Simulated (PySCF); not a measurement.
# C3HoN3 (Ho(CN)3): the cost of one run

Method: PBE0, Ho lcecp-1-SVP with ECP56, C def2-SVP, N def2-SVP; scalar-relativistic core potentials, no spin–orbit coupling; program: PySCF 2.14.0.

1 further run of the same task is left out (for a known fault of the program).

## 1. Where the work starts

7 atoms, charge 0, spin multiplicity 1.

Bond lengths: Ho1–C2 2.427 Å, Ho1–C4 2.427 Å, Ho1–C6 2.427 Å, C2–N3 1.170 Å, C4–N5 1.170 Å, C6–N7 1.170 Å. Angles: C2–Ho1–C4 120.0°, C2–Ho1–C6 120.0°, C4–Ho1–C6 120.0°, Ho1–C2–N3 180.0°, Ho1–C4–N5 180.0°, Ho1–C6–N7 180.0°.

Geometry (Å):

```
Ho    0.00000    0.00000    0.00000
C     2.42720    0.00000    0.00000
N     3.59720    0.00000    0.00000
C    -1.21360    2.10210    0.00000
N    -1.79860    3.11530    0.00000
C    -1.21360   -2.10210    0.00000
N    -1.79860   -3.11530    0.00000
```

Formal oxidation states: Ho +3. Each metal's 10 4f electrons lie in its core potential, so multiplicities, spins and levels count the valence alone.

## 2. SCF at the start, singlet

Input file run.py (the lines that set the calculation):

```python
mol = gto.M(atom='''
Ho     0.00000     0.00000     0.00000
C      2.42720     0.00000     0.00000
N      3.59720     0.00000     0.00000
C     -1.21360     2.10210     0.00000
N     -1.79860     3.11530     0.00000
C     -1.21360    -2.10210     0.00000
N     -1.79860    -3.11530     0.00000''',
    basis={'Ho': 'lcecp-1-SVP', 'C': 'def2-SVP', 'N': 'def2-SVP'},
    ecp={'Ho': 'lcecp-1-SVP'},
    charge=0, spin=0)
mf = dft.RKS(mol, xc='PBE0')
mf.grids.atom_grid = (50, 194)  # f atoms: unpruned, at least (60, 302)
mf = mf.density_fit()  # fitting sets: Ho AutoAux, C def2-universal-JKFIT, N def2-universal-JKFIT
mf.conv_tol = 1e-08; mf.max_cycle = 55
mf.kernel(dm0)  # dm0: free metal ions and neutral atoms
```

Run with:

```bash
$ OMP_NUM_THREADS=2 python run.py
```

**Question.** How long does this run take on 2 threads of Arm Neoverse V1, shared host, and how much memory does it need?

About 3.7 s, with a peak of 0.6 GiB.
